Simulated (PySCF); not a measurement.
# C₅H₁₁BO₂: runs on many settings, part 2 of 2

PySCF 2.14.0. Atoms count from 0. The steps go on from the part before.

## 6. Spin-spin couplings: B97-2/pcSseg-0

Job settings and geometry (Å):

```
{"job": {"kind": "j", "xc": "B97-2", "basis": "pcSseg-0", "scf": {"aux": "def2-qzvpp-jkfit", "guess": "huckel"}}, "charge": 0, "multiplicity": 1}
C     -2.863169    -0.090066    -0.641688
C     -1.936901    -0.728747     0.049807
C     -0.948410    -0.078358     0.964031
B      0.531250    -0.191427     0.332880
O      1.285365     0.857327    -0.096301
C      0.896886     2.206019    -0.035126
O      1.034898    -1.437205     0.218596
C      2.291458    -1.722097    -0.356539
H     -3.539165    -0.606612    -1.301785
H     -2.989825     0.978772    -0.572573
H     -1.829181    -1.800820    -0.042384
H     -1.240114     0.956239     1.145534
H     -0.961647    -0.606049     1.919178
H      0.730228     2.521418     0.998699
H     -0.015099     2.378415    -0.612281
H      1.709113     2.796904    -0.461456
H      2.930660    -0.838717    -0.366807
H      2.145636    -2.072010    -1.381544
H      2.758214    -2.513736     0.232297
```

With the program's defaults for keys left out, this is: B97-2/pcSseg-0 indirect spin-spin coupling, non-relativistic, gas phase.

The log of the run:

```text
final grid: 148760 points
cycle   1  E = -365.2481554888  dE =  2.396e+00  |g| = 4.737e+00  |ddm| = 7.229e+00
cycle   2  E = -337.2544662997  dE =  2.799e+01  |g| = 7.735e+00  |ddm| = 3.346e+01
cycle   3  E = -358.3256348111  dE = -2.107e+01  |g| = 3.766e+00  |ddm| = 3.799e+01
cycle   4  E = -348.7191536870  dE =  9.606e+00  |g| = 5.210e+00  |ddm| = 2.568e+01
cycle   5  E = -371.4896161691  dE = -2.277e+01  |g| = 4.413e-01  |ddm| = 1.755e+01
cycle   6  E = -371.4793158933  dE =  1.030e-02  |g| = 4.728e-01  |ddm| = 1.127e+00
cycle   7  E = -371.5356647414  dE = -5.635e-02  |g| = 1.202e-01  |ddm| = 5.864e-01
cycle   8  E = -371.5390154892  dE = -3.351e-03  |g| = 5.710e-02  |ddm| = 1.045e-01
cycle   9  E = -371.5395330732  dE = -5.176e-04  |g| = 3.338e-02  |ddm| = 6.665e-02
cycle  10  E = -371.5398832531  dE = -3.502e-04  |g| = 1.534e-02  |ddm| = 5.412e-02
cycle  11  E = -371.5399368972  dE = -5.364e-05  |g| = 6.911e-03  |ddm| = 2.009e-02
cycle  12  E = -371.5399467256  dE = -9.828e-06  |g| = 1.533e-03  |ddm| = 9.069e-03
cycle  13  E = -371.5399473370  dE = -6.114e-07  |g| = 2.094e-04  |ddm| = 2.187e-03
cycle  14  E = -371.5399473475  dE = -1.055e-08  |g| = 8.417e-05  |ddm| = 3.267e-04
cycle  15  E = -371.5399473493  dE = -1.757e-09  |g| = 1.439e-05  |ddm| = 1.012e-04
cycle  16  E = -371.5399473494  dE = -5.491e-11  |g| = 4.197e-06  |ddm| = 2.290e-05
converged SCF energy = -371.5399473494

Indirect spin-spin couplings (Hz)
  i      j    bonds     total        FC       PSO       DSO        SD
  0 C    1 C    1    160.653   170.004    -9.513     0.162         -
  0 C    2 C    2     -1.460    -0.982    -0.442    -0.036         -
  0 C    3 B    3      8.860     8.627     0.068    -0.005     0.171
  0 C    8 H    1    165.189   163.737     0.760     0.692         -
  0 C    9 H    1    159.219   157.690     0.790     0.739         -
  0 C   10 H    2     -4.817    -2.912    -1.414    -0.491         -
  0 C   11 H    3      7.043     7.428    -0.440     0.055         -
  0 C   12 H    3      9.899    10.257     0.040    -0.398         -
  1 C    2 C    1     72.472    73.525    -1.286     0.233         -
  1 C    3 B    2    -11.184   -11.060    -0.078     0.116    -0.162
  1 C    4 O    3     -0.524    -0.459    -0.073     0.007         -
  1 C    6 O    3     -1.406    -1.438     0.057    -0.025         -
  1 C    7 C    4     -0.483    -0.462     0.017    -0.037         -
  1 C    8 H    2     -5.730    -3.652    -1.583    -0.496         -
  1 C    9 H    2     -7.506    -5.325    -1.717    -0.464         -
  1 C   10 H    1    163.619   162.224     0.427     0.967         -
  1 C   11 H    2     -7.459    -7.097    -0.306    -0.055         -
  1 C   12 H    2    -13.355   -13.316    -0.006    -0.033         -
  1 C   15 H    5     -0.165    -0.026     0.084    -0.223         -
  1 C   17 H    5      0.433     0.442     0.019    -0.028         -
  2 C    3 B    1    111.214   111.543    -0.993     0.371     0.294
  2 C    4 O    2     -0.943    -1.428     0.495    -0.010         -
  2 C    5 C    3      3.835     3.859    -0.048     0.025         -
  2 C    6 O    2    -19.639   -19.921     0.307    -0.024         -
  2 C    7 C    3      4.181     4.244     0.008    -0.071         -
  2 C    8 H    3     10.893    11.265     0.075    -0.446         -
  2 C    9 H    3      7.641     7.807    -0.198     0.032         -
  2 C   10 H    2      1.856     2.005    -0.001    -0.147         -
  2 C   11 H    1    118.330   115.500     1.786     1.044         -
  2 C   12 H    1    123.010   120.223     1.784     1.003         -
  2 C   13 H    4      0.255     0.158    -0.078     0.176         -
  2 C   14 H    4      0.172     0.070    -0.089     0.191         -
  2 C   15 H    4     -0.205    -0.022     0.105    -0.288         -
  2 C   16 H    4     -0.440    -0.289     0.077    -0.228         -
  2 C   17 H    4     -0.622    -0.484     0.083    -0.220         -
  2 C   18 H    4     -0.559    -0.403     0.082    -0.239         -
  3 B    4 O    1    -32.455   -37.132     4.959    -0.214    -0.068
  3 B    5 C    2      1.351     1.561    -0.159    -0.055     0.004
  3 B    6 O    1    -28.096   -32.651     4.965    -0.211    -0.199
  3 B    7 C    2     -3.343    -3.108    -0.157    -0.068    -0.009
  3 B    8 H    4     -1.968    -1.860     0.105    -0.196    -0.017
  3 B    9 H    4     -1.902    -1.921     0.017     0.014    -0.013
  3 B   10 H    3      1.732     1.640    -0.091     0.199    -0.015
  3 B   11 H    2     -7.944    -8.030    -0.185     0.204     0.067
  3 B   12 H    2    -10.533   -10.785    -0.106     0.245     0.114
  3 B   13 H    3      0.917     1.103    -0.193     0.006     0.001
  3 B   14 H    3      0.915     1.098    -0.208     0.024     0.001
  3 B   15 H    3      6.857     7.271     0.202    -0.655     0.039
  3 B   16 H    3      3.214     3.459    -0.313     0.102    -0.034
  3 B   17 H    3      1.490     1.814     0.030    -0.348    -0.006
  3 B   18 H    3      4.447     4.848     0.184    -0.601     0.016
  4 O    5 C    1     10.339    12.199    -1.726    -0.134         -
  4 O    7 C    3     -7.750    -7.900     0.168    -0.019         -
  4 O   11 H    3     -0.094    -0.287     0.239    -0.046         -
  4 O   12 H    3     -0.905    -1.053     0.015     0.133         -
  4 O   13 H    2     -1.392    -0.744    -0.735     0.087         -
  4 O   14 H    2     -1.294    -0.654    -0.721     0.081         -
  4 O   15 H    2     -9.104    -8.378    -0.780     0.053         -
  4 O   16 H    4      0.397     0.541     0.131    -0.275         -
  4 O   17 H    4      0.150     0.060     0.056     0.034         -
  4 O   18 H    4      0.200     0.030     0.027     0.143         -
  5 C    6 O    3     -0.987    -1.114     0.078     0.048         -
  5 C    7 C    4      0.323     0.381     0.008    -0.066         -
  5 C   11 H    4      0.822     0.630    -0.139     0.332         -
  5 C   13 H    1    142.244   140.765     0.613     0.866         -
  5 C   14 H    1    143.045   141.579     0.591     0.875         -
  5 C   15 H    1    154.928   153.525     0.577     0.827         -
  5 C   16 H    5     -0.208    -0.091     0.025    -0.141         -
  5 C   17 H    5     -0.203    -0.033     0.070    -0.240         -
  5 C   18 H    5     -0.266    -0.060     0.099    -0.305         -
  6 O    7 C    1     14.505    16.219    -1.581    -0.134         -
  6 O   10 H    4     -0.423    -0.318     0.058    -0.163         -
  6 O   11 H    3     -5.924    -6.109     0.008     0.177         -
  6 O   12 H    3     -1.360    -1.322     0.034    -0.071         -
  6 O   15 H    4      0.341     0.128     0.040     0.173         -
  6 O   16 H    2     -0.789    -0.238    -0.634     0.083         -
  6 O   17 H    2     -3.669    -2.938    -0.798     0.068         -
  6 O   18 H    2     -7.785    -7.054    -0.791     0.059         -
  7 C   11 H    4      1.173     1.386     0.116    -0.329         -
  7 C   12 H    4     -0.458    -0.275     0.078    -0.261         -
  7 C   13 H    5     -0.203    -0.036     0.071    -0.238         -
  7 C   14 H    5     -0.174    -0.011     0.070    -0.233         -
  7 C   16 H    1    141.794   140.342     0.550     0.903         -
  7 C   17 H    1    147.095   145.618     0.626     0.851         -
  7 C   18 H    1    152.304   150.850     0.621     0.833         -
  8 H    9 H    2     -3.871    -2.226     1.588    -3.233         -
  8 H   10 H    3      6.866     7.611    -0.203    -0.542         -
  8 H   11 H    4     -1.284    -0.218     0.481    -1.547         -
  8 H   12 H    4     -2.662    -1.675     0.585    -1.572         -
  8 H   13 H    7     -0.456     0.004     0.296    -0.756         -
  8 H   15 H    7     -0.472    -0.002     0.297    -0.766         -
  8 H   16 H    7     -0.424     0.001     0.260    -0.684         -
  8 H   17 H    7     -0.157     0.004     0.062    -0.222         -
  8 H   18 H    7     -0.402     0.005     0.239    -0.646         -
  9 H   10 H    3      8.681    11.108     0.717    -3.144         -
  9 H   11 H    4      0.420    -0.374    -0.855     1.649         -
  9 H   12 H    4     -2.630    -1.825     0.419    -1.224         -
  9 H   14 H    7      0.935     0.055    -0.623     1.503         -
  9 H   15 H    7     -0.229     0.009     0.140    -0.378         -
  9 H   16 H    7     -0.382     0.003     0.226    -0.611         -
  9 H   17 H    7     -0.329    -0.011     0.163    -0.481         -
  9 H   18 H    7     -0.503    -0.001     0.300    -0.801         -
 10 H   11 H    3      5.238     6.821     1.013    -2.596         -
 10 H   12 H    3      3.519     3.538     0.041    -0.060         -
 10 H   13 H    6     -0.492     0.040     0.404    -0.937         -
 10 H   14 H    6     -0.361     0.019     0.260    -0.639         -
 10 H   15 H    6     -0.577     0.063     0.421    -1.061         -
 10 H   16 H    6     -0.501     0.015     0.315    -0.832         -
 10 H   18 H    6     -0.256    -0.003     0.093    -0.347         -
 11 H   12 H    2    -10.413    -9.592     0.895    -1.716         -
 11 H   13 H    5      1.105    -0.044    -0.871     2.020         -
 11 H   14 H    5      1.068     0.030    -0.819     1.857         -
 11 H   15 H    5     -0.589    -0.002     0.359    -0.946         -
 11 H   16 H    5     -0.650    -0.056     0.367    -0.960         -
 11 H   17 H    5     -0.758    -0.059     0.430    -1.129         -
 11 H   18 H    5     -0.747    -0.015     0.442    -1.174         -
 12 H   14 H    5     -0.536     0.012     0.395    -0.943         -
 12 H   15 H    5     -0.796     0.003     0.522    -1.321         -
 12 H   16 H    5     -0.541     0.039     0.346    -0.926         -
 12 H   17 H    5     -0.241     0.440     0.407    -1.087         -
 12 H   18 H    5     -0.276     0.094     0.149    -0.520         -
 13 H   14 H    2     -9.463    -8.245     0.903    -2.122         -
 13 H   15 H    2    -10.284    -8.960     0.965    -2.289         -
 13 H   16 H    6     -0.396     0.035     0.160    -0.592         -
 13 H   17 H    6     -0.670     0.049     0.392    -1.112         -
 13 H   18 H    6     -0.596    -0.001     0.302    -0.897         -
 14 H   15 H    2    -10.284    -8.958     0.952    -2.277         -
 14 H   16 H    6     -0.594    -0.014     0.261    -0.840         -
 14 H   17 H    6     -0.401     0.033     0.172    -0.606         -
 14 H   18 H    6     -0.706     0.041     0.414    -1.161         -
 15 H   17 H    6     -0.438    -0.011     0.170    -0.596         -
 15 H   18 H    6     -0.576     0.013     0.301    -0.890         -
 16 H   17 H    2     -9.965    -8.763     0.917    -2.119         -
 16 H   18 H    2     -9.541    -8.233     0.954    -2.262         -
 17 H   18 H    2    -10.196    -8.898     1.056    -2.354         -
```

Wall time 19 s (1 thread of Arm Neoverse V1, shared host).

This basis has no tight s functions, so the Fermi-contact terms are rough.

A choice of the couplings up to four bonds, sorted by the number of bonds, with means over like pairs; isotopes 11B, 13C, 1H, 17O:

```
   pair  bonds  J (Hz)  Fermi contact (Hz)  dihedral (°)
  C0–H8      1   165.2               163.7             –
 C1–H10      1   163.6               162.2             –
  C0–C1      1   160.7               170.0             –
  C0–H9      1   159.2               157.7             –
 C5–H13      1   146.9               145.4             –
 C2–H11      1   120.7               117.9             –
  C2–B3      1   111.2               111.5             –
  C1–C2      1    72.5                73.5             –
  B3–O4      1   -30.3               -34.9             –
  C1–B3      2   -11.2               -11.1             –
H11–H12      2   -10.4                -9.6             –
 C1–H11      2   -10.4               -10.2             –
  C2–O4      2   -10.3               -10.7             –
H13–H14      2   -10.0                -8.7             –
 B3–H11      2    -9.2                -9.4             –
  C1–H9      2    -7.5                -5.3             –
  C1–H8      2    -5.7                -3.7             –
 C0–H10      2    -4.8                -2.9             –
  C2–H8      3    10.9                11.3           179
  C0–B3      3     8.9                 8.6          -111
 H9–H10      3     8.7                11.1          -180
 C0–H11      3     8.5                 8.8             –
  C2–H9      3     7.6                 7.8            -2
 H8–H10      3     6.9                 7.6             1
H10–H11      3     4.4                 5.2             –
  O4–C7      3    -4.4                -4.5             –
  C2–C5      3     4.0                 4.1             –
 H8–H11      4    -2.0                -0.9             –
  B3–H8      4    -2.0                -1.9             –
  B3–H9      4    -1.9                -1.9             –
 H9–H11      4    -1.1                -1.1             –
```

The spin-dipole term was solved for some atoms only; pairs without it lack that part.

The response was solved for the nuclei of B, C, H alone, so couplings that need other nuclei can be missing.

Quadrupole couplings from the field gradients of the same density:

```
atom  isotope  eQq/h (MHz)     η
  O4      17O        -10.9  0.09
  O6      17O        -10.7  0.04
  B3      11B        2.400  0.74
```

Joined with the shifts from before (LC-wPBE/IGLO-II, unscaled), the couplings predict the line list below for 400 MHz. Couplings to quadrupolar nuclei are left out.

1H NMR δ 6.46 (ddt, J = 8.7, 6.9, 4.4 Hz, 1H), 5.27 (ddt, J = 8.7, 3.9, 1.1 Hz, 1H), 5.12 (ddt, J = 6.9, 3.9, 2.0 Hz, 1H), 3.80 (s, 6H), 1.75 (ddd, J = 4.4, 2.0, 1.1 Hz, 2H). The letters are first-order; like nuclei with unlike couplings give more lines.

## 7. Outcome

What follows sums up all 2 parts.

| quantity | value |
| --- | --- |
| lowest singlet (KT3/def2-SVPD) | 5.54 eV (224 nm), f = 0.002 |
| brightest single state of those computed | state 7, 6.71 eV, f = 0.138 |
| lowest triplet | 4.42 eV |
| 13C shifts against TMS (LC-wPBE/IGLO-II, means over atoms taken as alike) | 150.3, 121.4, 53.6, 23.7 ppm |
| 1H shifts against TMS (LC-wPBE/IGLO-II, means over atoms taken as alike) | 6.46, 5.27, 5.12, 3.80, 1.75 ppm |
| 17O shifts against H2O (LC-wPBE/IGLO-II, means over atoms taken as alike) | 91.6 ppm |
| shieldings of B (LC-wPBE/IGLO-II) | B3 76.2 ppm |
| largest coupling of the table (B97-2/pcSseg-0) | 1J(C,H) C0–H8, 165.2 Hz |
| property runs in this session | 5, of which 2 failed and 0 gave unsound results |

Single values in the summary come from the first run of each kind that ended normally (KT3/def2-SVPD; LC-wPBE/IGLO-II; B97-2/pcSseg-0), which need not be the best level. The lowest singlet, at 5.54 eV, is HOMO→LUMO+1 0.99 and is weak; of the 12 states computed, the strongest absorption comes from state 7 at 6.71 eV. The lowest triplet lies 1.12 eV below the lowest singlet. States above −ε(HOMO) lie where TDDFT describes them poorly and they hang on the basis; the brightest is among them. At LC-wPBE/IGLO-II: The largest span, 256 ppm, is at C1, where the paramagnetic term is -210 ppm. In the run at B97-2/pcSseg-0, the largest coupling of the table is C0–H8, 165.2 Hz, of which the Fermi-contact term gives 163.7 Hz. Couplings across rotatable bonds belong to this one conformer; where others are populated, the observed values are averages. Couplings from bases without tight functions are rough.
